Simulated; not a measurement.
# WS: energy against volume

This session on WS sets out to follow the energy without spin against volume.

Method: DFT PBE+U, scalar-relativistic, plane waves, PAW.

4 further runs of the same task are left out: 4 that didn't finish. Runs told in other sessions of the task aren't counted.

## (1) The system as given

It takes space group F-43m (No. 216, cubic). Conventional cell: a = 5.949 Å, b = 5.949 Å, c = 5.949 Å, α = 90.00°, β = 90.00°, γ = 90.00°. Around W (site symmetry -43m) lie 4 S at 2.58 Å. S (site symmetry -43m) is surrounded by 4 W at 2.58 Å.

Coordinates:

```cif
data_structure
_symmetry_space_group_name_H-M 'P 1'
_symmetry_Int_Tables_number 1
_cell_length_a 4.2069
_cell_length_b 4.2069
_cell_length_c 4.2069
_cell_angle_alpha 60.000
_cell_angle_beta 60.000
_cell_angle_gamma 60.000
_cell_volume 52.65
loop_
_atom_site_label
_atom_site_type_symbol
_atom_site_fract_x
_atom_site_fract_y
_atom_site_fract_z
_atom_site_occupancy
W1 W 0.00000 0.00000 0.00000 1
S1 S 0.25000 0.25000 0.25000 1
```

This cell was relaxed beforehand with the same method: volume 26.32 Å³/atom, gap on the mesh none (metal), site moments up to 2.7 μB.

The structure is invented: a known structure type filled with these elements, not a reported compound.

## (2) V/V0 = 0.8, start: no spin polarisation

The input, input.yaml:

```yaml
crystal:
  lattice:
    - [0.0, 2.7615016986, 2.7615016986]
    - [2.7615016986, 0.0, 2.7615016986]
    - [2.7615016986, 2.7615016986, 0.0]
  atoms:
    - { symbol: W, position: [0.0, 0.0, 0.0] }
    - { symbol: S, position: [0.25, 0.25, 0.25] }
basis:
  ecutwfc: 420
kpoints:
  mp_grid: { grid: [12, 12, 12] }
hamiltonian:
  xc: pbe
  hubbard: { sites: [{ species: W, l: d, u_eff: 6.2 }] }
scf:
  occupations: { method: gaussian, width: 0.1 }
output:
  forces: true
  stress: true
  eigenvalues: true
```

Run with:

```
> dft run input.yaml --threads 1 --pin off --max-ram 2560MiB --backend cpu --events-out ev --progress --plain --runs-dir out
```

The program printed (excerpt; [...] marks lines left out):

```text
Warning: RAYON_NUM_THREADS=1 ignored (pool sized by the plan → 1); use --threads N
W: projections on atomic orbitals take those of the free atom [Kr 4d10 4f14] 5s2 5p6 5d4 6s2, of charge +0.00 (hamiltonian.pseudopotentials.projection_atoms); the dataset's partial waves leave at most 6.5e-5 of an orbital's norm unspanned inside its sphere
S: projections on atomic orbitals take those of the free atom [Ne] 3s2 3p4, of charge +0.00 (hamiltonian.pseudopotentials.projection_atoms); the dataset's partial waves leave at most 1.6e-7 of an orbital's norm unspanned inside its sphere
[...]
Pseudopotentials: kind: paw
Pseudopotential: W, paw, valence charge 14, recommended cutoff 420 eV (normal), W.paw
Pseudopotential: S, paw, valence charge 6, recommended cutoff 420 eV (normal), S.paw
Functional definition: PBE
[...]
Crystal: 2 atoms, lattice volume = 42.118 Å³
Basis set: ecut = 420 eV, 869 PW (Γ), exchange–correlation on 54×54×54 points (8 copies of the dense FFT grid, shifted against one another)
Bands: 14, of which v1, the nominal top of the filled ones, is band 10 counted from 1 (9 counted from 0)
Symmetry: 24 space group operations
Space group: F-43m (ITA 216), of the structure as read, at distance tolerance 3.5e-5 Å
k-points: 72 of 1728 (time reversal used)
[...]
SCF iter   1: F=—  HF=-11277.750985 eV  |F-HF|=—  |Δ(HF+E_count)|=         —  Δρ=4.02e-2  dr2=5.82e-1  ethr=2.91e-3  ⟨swp⟩=1.0  Hψ=7578  notcnv=0
[...]
SCF iter  17: F=-11279.460476 eV  HF=-11279.460476 eV  |F-HF|=1.87e-9  |Δ(HF+E_count)|=   1.37e-7  Δρ=1.97e-6  dr2=1.49e-9  ethr=2.80e-10  ⟨swp⟩=4.3  Hψ=3181  notcnv=0
[...]
SCF converged after 17 iterations
Free energy (F): -11279.460476 eV
[...]
E sigma→0 (E₀):  -11279.460476 eV
Fermi energy:    10.933091 eV
[...]
--- Forces (eV/Å), atoms counted from 1 ---
  atom   1  W      0.00000000     0.00000000     0.00000000
  atom   2  S     -0.00000000     0.00000000     0.00000000
[...]
--- Stress (GPa, compression-positive) ---
       12.555370       0.000000      -0.000000
       -0.000000      12.555370       0.000000
       -0.000000       0.000000      12.555370
  P = ⅓ Tr σ = 12.5554 GPa (125.554 kbar)
--- Band table (eV; the first three rows and the last of 72) ---
  k-point 0: bands = ["-61.8734", "-26.2202", "-26.2202", "-26.2202", "-3.2628", "6.9910", "6.9910", "6.9910", "8.6643", "8.6643", "12.0958", "17.1230", "17.1230", "17.1230"]
[...]
Occupation matrices written to <dir>
```

Wall time 8.5 s (1 thread of Arm Neoverse V2, shared host); peak memory 0.34 GiB.

This run gives -5639.7302 eV/atom at zero smearing, pressure 12.56 GPa and a gap of 0.66 eV on the mesh.

## (3) V/V0 = 0.86, start: no spin polarisation

input.yaml: that of step 2 with these lines changed.

```diff
@@ -2,5 +2,5 @@
   lattice:
-    - [0.0, 2.7615016986, 2.7615016986]
-    - [2.7615016986, 0.0, 2.7615016986]
-    - [2.7615016986, 2.7615016986, 0.0]
+    - [0.0, 2.8288818078, 2.8288818078]
+    - [2.8288818078, 0.0, 2.8288818078]
+    - [2.8288818078, 2.8288818078, 0.0]
   atoms:
```

Run with:

```
> dft run input.yaml --threads 1 --pin off --max-ram 2560MiB --backend cpu --events-out ev --progress --plain --runs-dir out
```

The program printed (excerpt; [...] marks lines left out):

```text
[...]
SCF converged after 54 iterations
Free energy (F): -11279.633606 eV
[...]
E sigma→0 (E₀):  -11279.633606 eV
Fermi energy:    10.010221 eV
[...]
--- Forces (eV/Å), atoms counted from 1 ---
  atom   1  W     -0.00000000     0.00000000     0.00000000
  atom   2  S     -0.00000000     0.00000000     0.00000000
[...]
--- Stress (GPa, compression-positive) ---
        5.384766       0.000000      -0.000000
       -0.000000       5.384766       0.000000
        0.000000       0.000000       5.384766
  P = ⅓ Tr σ = 5.3848 GPa (53.848 kbar)
--- Band table (eV; the first three rows and the last of 72) ---
  k-point 0: bands = ["-63.0938", "-27.4032", "-27.4032", "-27.4032", "-3.9405", "6.2720", "6.2720", "6.2720", "7.5764", "7.5764", "10.8437", "15.8810", "15.8810", "15.8810"]
[...]
Occupation matrices written to <dir>
```

Run time: 36 s. Hardware: 1 thread of Arm Neoverse V2, shared host; peak memory 0.4 GiB.

This run gives -5639.8168 eV/atom at zero smearing, pressure 5.38 GPa and a gap of 1.09 eV on the mesh.

## (4) V/V0 = 0.92, start: no spin polarisation

input.yaml: that of step 3 with these lines changed.

```diff
@@ -2,5 +2,5 @@
   lattice:
-    - [0.0, 2.8288818078, 2.8288818078]
-    - [2.8288818078, 0.0, 2.8288818078]
-    - [2.8288818078, 2.8288818078, 0.0]
+    - [0.0, 2.8931964807, 2.8931964807]
+    - [2.8931964807, 0.0, 2.8931964807]
+    - [2.8931964807, 2.8931964807, 0.0]
   atoms:
@@ -21 +21,5 @@
   eigenvalues: true
+  write_density: true
+  write_potential: true
+  elf: true
+  volumetric_format: npy
```

Run with:

```
> dft run input.yaml --threads 1 --pin off --max-ram 2560MiB --backend cpu --events-out ev --progress --plain --runs-dir out
```

The program printed (excerpt; [...] marks lines left out):

```text
[...]
SCF converged after 15 iterations
Free energy (F): -11279.685910 eV
[...]
E sigma→0 (E₀):  -11279.685910 eV
Fermi energy:    9.099184 eV
[...]
--- Forces (eV/Å), atoms counted from 1 ---
  atom   1  W     -0.00000000     0.00000000    -0.00000000
  atom   2  S     -0.00000000     0.00000000     0.00000000
[...]
--- Stress (GPa, compression-positive) ---
        0.208062      -0.000000      -0.000000
       -0.000000       0.208062       0.000000
        0.000000       0.000000       0.208062
  P = ⅓ Tr σ = 0.2081 GPa (2.081 kbar)
--- Band table (eV; the first three rows and the last of 72) ---
  k-point 0: bands = ["-64.1738", "-28.4534", "-28.4534", "-28.4534", "-4.5365", "5.6321", "5.6321", "5.6321", "6.6161", "6.6161", "9.7358", "14.7567", "14.7567", "14.7567"]
[...]
Occupation matrices written to <dir>
```

It took 9.1 s on 1 thread of Arm Neoverse V2, shared host; peak memory 0.36 GiB.

The maps below are laid out on this run's own conventional cell (a, b, c = 5.786, 5.786, 5.786 Å).

Density in a lattice plane of the grid's cell (edges 5.79 and 5.79 Å, at 0.000 of the third edge), which holds W.

Ten even steps from ' ' (0.01 e/Å³) to '@' (5.06 e/Å³):
```
@@@@%%==..                              ..==%%@@
@@##==..                                  ..==##
--::..                                      ..::
..                                              
                                                
                        ..                      
                    ..::--::..                  
                  ..==##@@##==..                
                ..==%%@@@@@@%%==..              
                ::**@@@@##@@@@**::              
                ..==%%@@@@@@%%==..              
                  ..==##@@##==..                
                    ..::--::..                  
                        ..                      
                                                
..                                              
--::..                                      ..::
@@##==..                                  ..==##
@@@@%%==..                              ..==%%@@
##@@@@**::                              ::**@@@@
```
Columns run along the first of these edges and rows up along the second, over one cell in 24 and 20 even steps from the bottom left corner. Atoms in the plane (fractional): W at (0.00, 0.00), W at (0.50, 0.50).

ELF in the same plane.

Ten even steps from '0' (0.00) to '9' (0.87):
```
457876531000000013567875
986323321000000012332368
984112321111111112321148
874223432223332223432247
764334443346764334443346
332223432247874223432223
111112321148984112321111
000012332368986323321000
000013567875457876531000
000014789982028998741000
000013567875457876531000
000012332368986323321000
111112321148984112321111
332223432247874223432223
764334443346764334443346
874223432223332223432247
984112321111111112321148
986323321000000012332368
457876531000000013567875
028998741000000014789982
```
Columns run along the first of these edges and rows up along the second, over one cell in 24 and 20 even steps from the bottom left corner. Atoms in the plane (fractional): W at (0.00, 0.00), W at (0.50, 0.50).

Both are smooth fields of the valence electrons: close to the nuclei they are not physical.

The highest ELF values outside the cores: 0.90 on the S–W line, 0.8 Å from S.

This run gives -5639.8430 eV/atom at zero smearing, pressure 0.21 GPa and a gap of 1.29 eV on the mesh.

## (5) V/V0 = 0.96, start: no spin polarisation

The input, input.yaml:

```yaml
crystal:
  lattice:
    - [0.0, 2.9345334438, 2.9345334438]
    - [2.9345334438, 0.0, 2.9345334438]
    - [2.9345334438, 2.9345334438, 0.0]
  atoms:
    - { symbol: W, position: [0.0, 0.0, 0.0] }
    - { symbol: S, position: [0.25, 0.25, 0.25] }
basis:
  ecutwfc: 420
kpoints:
  mp_grid: { grid: [12, 12, 12] }
hamiltonian:
  xc: pbe
  hubbard: { sites: [{ species: W, l: d, u_eff: 6.2 }] }
scf:
  occupations: { method: gaussian, width: 0.1 }
output:
  forces: true
  stress: true
  eigenvalues: true
```

Run with:

```
> dft run input.yaml --threads 1 --pin off --max-ram 2560MiB --backend cpu --events-out ev --progress --plain --runs-dir out
```

The program printed (excerpt; [...] marks lines left out):

```text
Warning: RAYON_NUM_THREADS=1 ignored (pool sized by the plan → 1); use --threads N
W: projections on atomic orbitals take those of the free atom [Kr 4d10 4f14] 5s2 5p6 5d4 6s2, of charge +0.00 (hamiltonian.pseudopotentials.projection_atoms); the dataset's partial waves leave at most 6.5e-5 of an orbital's norm unspanned inside its sphere
S: projections on atomic orbitals take those of the free atom [Ne] 3s2 3p4, of charge +0.00 (hamiltonian.pseudopotentials.projection_atoms); the dataset's partial waves leave at most 1.6e-7 of an orbital's norm unspanned inside its sphere
[...]
[... 4 set-up lines as earlier in the session ...]
[...]
Crystal: 2 atoms, lattice volume = 50.541 Å³
[...]
SCF iter  14: F=-11279.670868 eV  HF=-11279.670867 eV  |F-HF|=4.29e-8  |Δ(HF+E_count)|=   7.50e-7  Δρ=6.89e-6  dr2=4.12e-8  ethr=5.00e-10  ⟨swp⟩=3.8  Hψ=4883  notcnv=0
[...]
SCF converged after 14 iterations
Free energy (F): -11279.670868 eV
[...]
E sigma→0 (E₀):  -11279.670868 eV
Fermi energy:    8.456511 eV
[...]
--- Forces (eV/Å), atoms counted from 1 ---
  atom   1  W     -0.00000000    -0.00000000     0.00000000
  atom   2  S     -0.00000000     0.00000000    -0.00000000
[...]
--- Stress (GPa, compression-positive) ---
       -2.397684       0.000000      -0.000000
       -0.000000      -2.397684       0.000000
        0.000000       0.000000      -2.397684
  P = ⅓ Tr σ = -2.3977 GPa (-23.977 kbar)
--- Band table (eV; the first three rows and the last of 72) ---
  k-point 0: bands = ["-64.8277", "-29.0906", "-29.0906", "-29.0906", "-4.8954", "5.2441", "5.2441", "5.2441", "6.0351", "6.0351", "9.0661", "14.0650", "14.0650", "14.0650"]
[...]
Occupation matrices written to <dir>
```

Wall time 7.8 s (1 thread of Arm Neoverse V2, shared host); peak memory 0.36 GiB.

Read-out: -5639.8354 eV/atom at zero smearing, pressure -2.40 GPa and a gap of 1.23 eV on the mesh.

## (6) V/V0 = 1.04, start: no spin polarisation

input.yaml: that of step 5 with these lines changed.

```diff
@@ -2,5 +2,5 @@
   lattice:
-    - [0.0, 2.9345334438, 2.9345334438]
-    - [2.9345334438, 0.0, 2.9345334438]
-    - [2.9345334438, 2.9345334438, 0.0]
+    - [0.0, 3.0138833004, 3.0138833004]
+    - [3.0138833004, 0.0, 3.0138833004]
+    - [3.0138833004, 3.0138833004, 0.0]
   atoms:
```

Run with:

```
> dft run input.yaml --threads 1 --pin off --max-ram 2560MiB --backend cpu --events-out ev --progress --plain --runs-dir out
```

The program printed (excerpt; [...] marks lines left out):

```text
Warning: RAYON_NUM_THREADS=1 ignored (pool sized by the plan → 1); use --threads N
W: projections on atomic orbitals take those of the free atom [Kr 4d10 4f14] 5s2 5p6 5d4 6s2, of charge +0.00 (hamiltonian.pseudopotentials.projection_atoms); the dataset's partial waves leave at most 6.5e-5 of an orbital's norm unspanned inside its sphere
S: projections on atomic orbitals take those of the free atom [Ne] 3s2 3p4, of charge +0.00 (hamiltonian.pseudopotentials.projection_atoms); the dataset's partial waves leave at most 1.6e-7 of an orbital's norm unspanned inside its sphere
[...]
[... 4 set-up lines as earlier in the session ...]
[...]
Crystal: 2 atoms, lattice volume = 54.753 Å³
[...]
SCF iter  14: F=-11279.555199 eV  HF=-11279.555199 eV  |F-HF|=4.53e-8  |Δ(HF+E_count)|=   1.91e-6  Δρ=6.85e-6  dr2=5.60e-8  ethr=5.00e-10  ⟨swp⟩=3.3  Hψ=4198  notcnv=0
[...]
SCF converged after 14 iterations
Free energy (F): -11279.555199 eV
[...]
E sigma→0 (E₀):  -11279.555199 eV
Fermi energy:    7.302815 eV
[...]
--- Forces (eV/Å), atoms counted from 1 ---
  atom   1  W     -0.00000000     0.00000000     0.00000000
  atom   2  S     -0.00000000     0.00000000    -0.00000000
[...]
--- Stress (GPa, compression-positive) ---
       -6.117064       0.000000      -0.000000
       -0.000000      -6.117064       0.000000
       -0.000000       0.000000      -6.117064
  P = ⅓ Tr σ = -6.1171 GPa (-61.171 kbar)
--- Band table (eV; the first three rows and the last of 72) ---
  k-point 0: bands = ["-66.0010", "-30.2371", "-30.2371", "-30.2371", "-5.5371", "4.5478", "4.5478", "4.5478", "4.9901", "4.9901", "7.8664", "12.8058", "12.8058", "12.8058"]
[...]
Occupation matrices written to <dir>
```

It took 7.8 s on 1 thread of Arm Neoverse V2, shared host; peak memory 0.36 GiB.

Result: -5639.7776 eV/atom at zero smearing, pressure -6.12 GPa and a gap of 1.14 eV on the mesh.

## (7) V/V0 = 1.1, start: no spin polarisation

input.yaml: that of step 6 with these lines changed.

```diff
@@ -2,5 +2,5 @@
   lattice:
-    - [0.0, 3.0138833004, 3.0138833004]
-    - [3.0138833004, 0.0, 3.0138833004]
-    - [3.0138833004, 3.0138833004, 0.0]
+    - [0.0, 3.0707623988, 3.0707623988]
+    - [3.0707623988, 0.0, 3.0707623988]
+    - [3.0707623988, 3.0707623988, 0.0]
   atoms:
@@ -21 +21,5 @@
   eigenvalues: true
+  write_density: true
+  write_potential: true
+  elf: true
+  volumetric_format: npy
```

Run with:

```
> dft run input.yaml --threads 1 --pin off --max-ram 2560MiB --backend cpu --events-out ev --progress --plain --runs-dir out
```

The program printed (excerpt; [...] marks lines left out):

```text
Warning: RAYON_NUM_THREADS=1 ignored (pool sized by the plan → 1); use --threads N
W: projections on atomic orbitals take those of the free atom [Kr 4d10 4f14] 5s2 5p6 5d4 6s2, of charge +0.00 (hamiltonian.pseudopotentials.projection_atoms); the dataset's partial waves leave at most 6.5e-5 of an orbital's norm unspanned inside its sphere
S: projections on atomic orbitals take those of the free atom [Ne] 3s2 3p4, of charge +0.00 (hamiltonian.pseudopotentials.projection_atoms); the dataset's partial waves leave at most 1.6e-7 of an orbital's norm unspanned inside its sphere
[...]
[... 4 set-up lines as earlier in the session ...]
[...]
Crystal: 2 atoms, lattice volume = 57.912 Å³
[...]
The result is that of the SCF that stage 1 started: 3.7 eV lower in free energy than the state whose close was followed first; 26 iterations were spent on what was left
SCF converged after 6 iterations
Free energy (F): -11279.415385 eV
[...]
E sigma→0 (E₀):  -11279.415385 eV
Fermi energy:    6.537471 eV
[...]
--- Forces (eV/Å), atoms counted from 1 ---
  atom   1  W     -0.00000000     0.00000000     0.00000000
  atom   2  S     -0.00000000     0.00000000     0.00000000
[...]
--- Stress (GPa, compression-positive) ---
       -7.955130       0.000000      -0.000000
       -0.000000      -7.955130       0.000000
       -0.000000       0.000000      -7.955130
  P = ⅓ Tr σ = -7.9551 GPa (-79.551 kbar)
--- Band table (eV; the first three rows and the last of 72) ---
  k-point 0: bands = ["-66.7812", "-31.0014", "-31.0014", "-31.0014", "-5.9622", "4.0855", "4.0855", "4.0855", "4.2930", "4.2930", "7.0715", "11.9588", "11.9588", "11.9588"]
[...]
Occupation matrices written to <dir>
```

Run time: 32 s. Hardware: 1 thread of Arm Neoverse V2, shared host; peak memory 0.4 GiB.

Axes a, b and c in the maps are those of this run's conventional cell (a, b, c = 6.142, 6.142, 6.142 Å).

Density in a lattice plane of the grid's cell (edges 6.14 and 6.14 Å, at 0.000 of the third edge), which holds W.

Ten even steps from '0' (0.01 e/Å³) to '9' (5.07 e/Å³):
```
997310000000000000001379
863100000000000000000136
221000000000000000000012
000000000000000000000000
000000000000000000000000
000000000000000000000000
000000000012221000000000
000000000136863100000000
000000001379997310000000
000000001599799510000000
000000001379997310000000
000000000136863100000000
000000000012221000000000
000000000000000000000000
000000000000000000000000
000000000000000000000000
221000000000000000000012
863100000000000000000136
997310000000000000001379
799510000000000000001599
```
Columns run along the first of these edges and rows up along the second, over one cell in 24 and 20 even steps from the bottom left corner. Atoms in the plane (fractional): W at (0.00, 0.00), W at (0.50, 0.50).

ELF in the same plane.

Ten even steps from ' ' (0.00) to '@' (0.89):
```
==**######**++--..              ..--++**######**
@@%%++::::----::..              ..::----::::++%%
@@%%==....::::::..              ..::::::....==%%
@@##==::::------::..::::----::..::------::::==##
##**--::----==----::--**##**--::----==----::--**
----::..::------::::==##@@##==::::------::..::--
        ..::::::....==%%@@%%==....::::::..      
        ..::----::::++%%@@%%++::::----::..      
        ..--++**######**==**######**++--..      
        ..==##%%@@@@%%--  --%%@@@@%%##==..      
        ..--++**######**==**######**++--..      
        ..::----::::++%%@@%%++::::----::..      
        ..::::::....==%%@@%%==....::::::..      
----::..::------::::==##@@##==::::------::..::::
##**--::----==----::--**##**--::----==----::--**
@@##==::::------::..::------::..::------::::==##
@@%%==....::::::..              ..::::::....==%%
@@%%++::::----::..              ..::----::::++%%
==**######**++--..              ..--++**######**
  --%%@@@@%%##==..              ..==##%%@@@@%%--
```
Columns run along the first of these edges and rows up along the second, over one cell in 24 and 20 even steps from the bottom left corner. Atoms in the plane (fractional): W at (0.00, 0.00), W at (0.50, 0.50).

Both are smooth fields of the valence electrons: close to the nuclei they are not physical.

Maxima of ELF outside the ion cores: 0.90 in the shell around S, 0.8 Å from S.

This run gives -5639.7077 eV/atom at zero smearing, pressure -7.96 GPa and a gap of 1.08 eV on the mesh.

## (8) V/V0 = 1.18, start: no spin polarisation

The input, input.yaml:

```yaml
crystal:
  lattice:
    - [0.0, 3.1434700107, 3.1434700107]
    - [3.1434700107, 0.0, 3.1434700107]
    - [3.1434700107, 3.1434700107, 0.0]
  atoms:
    - { symbol: W, position: [0.0, 0.0, 0.0] }
    - { symbol: S, position: [0.25, 0.25, 0.25] }
basis:
  ecutwfc: 420
kpoints:
  mp_grid: { grid: [12, 12, 12] }
hamiltonian:
  xc: pbe
  hubbard: { sites: [{ species: W, l: d, u_eff: 6.2 }] }
scf:
  occupations: { method: gaussian, width: 0.1 }
output:
  forces: true
  stress: true
  eigenvalues: true
```

Run with:

```
> dft run input.yaml --threads 1 --pin off --max-ram 2560MiB --backend cpu --events-out ev --progress --plain --runs-dir out
```

The program printed (excerpt; [...] marks lines left out):

```text
[...]
SCF converged after 12 iterations
Free energy (F): -11279.183627 eV
[...]
E sigma→0 (E₀):  -11279.183627 eV
Fermi energy:    5.629802 eV
[...]
--- Forces (eV/Å), atoms counted from 1 ---
  atom   1  W     -0.00000000     0.00000000     0.00000000
  atom   2  S     -0.00000000     0.00000000     0.00000000
[...]
--- Stress (GPa, compression-positive) ---
       -9.539635       0.000000      -0.000000
       -0.000000      -9.539635       0.000000
        0.000000       0.000000      -9.539635
  P = ⅓ Tr σ = -9.5396 GPa (-95.396 kbar)
--- Band table (eV; the first three rows and the last of 72) ---
  k-point 0: bands = ["-67.7108", "-31.9143", "-31.9143", "-31.9143", "-6.4677", "3.4595", "3.4595", "3.5360", "3.5360", "3.5360", "6.1287", "10.9438", "10.9438", "10.9438"]
[...]
Occupation matrices written to <dir>
```

Run time: 9.8 s. Hardware: 1 thread of Arm Neoverse V2, shared host; peak memory 0.4 GiB.

This run gives -5639.5918 eV/atom at zero smearing, pressure -9.54 GPa and a gap of 1.02 eV on the mesh.

## (9) The sweep of the volume side by side

The cell is scaled evenly at fixed fractional positions; V0 is the volume of the base cell. Start: no spin polarisation.

```csv
V/V0,energy above the lowest (meV/atom),pressure (GPa)
0.80,113,12.6
0.86,26.2,5.4
0.92,0.00,0.2
0.96,7.52,-2.4
1.00,30.3,-4.5
1.04,65.4,-6.1
1.10,135,-8.0
1.18,251,-9.5
```

## (10) What came out

| quantity | value |
| --- | --- |
| lowest point, start “no spin polarisation” | V/V0 = 0.92 |

What this shows: For the start “no spin polarisation” the lowest point lies at V/V0 = 0.92. The pressure passes through zero near V/V0 = 0.923, about 24.30 Å³/atom. The base cell is magnetic, so this curve without spin is not the ground state's. These runs have no spin-orbit coupling; with W it would split and shift bands.
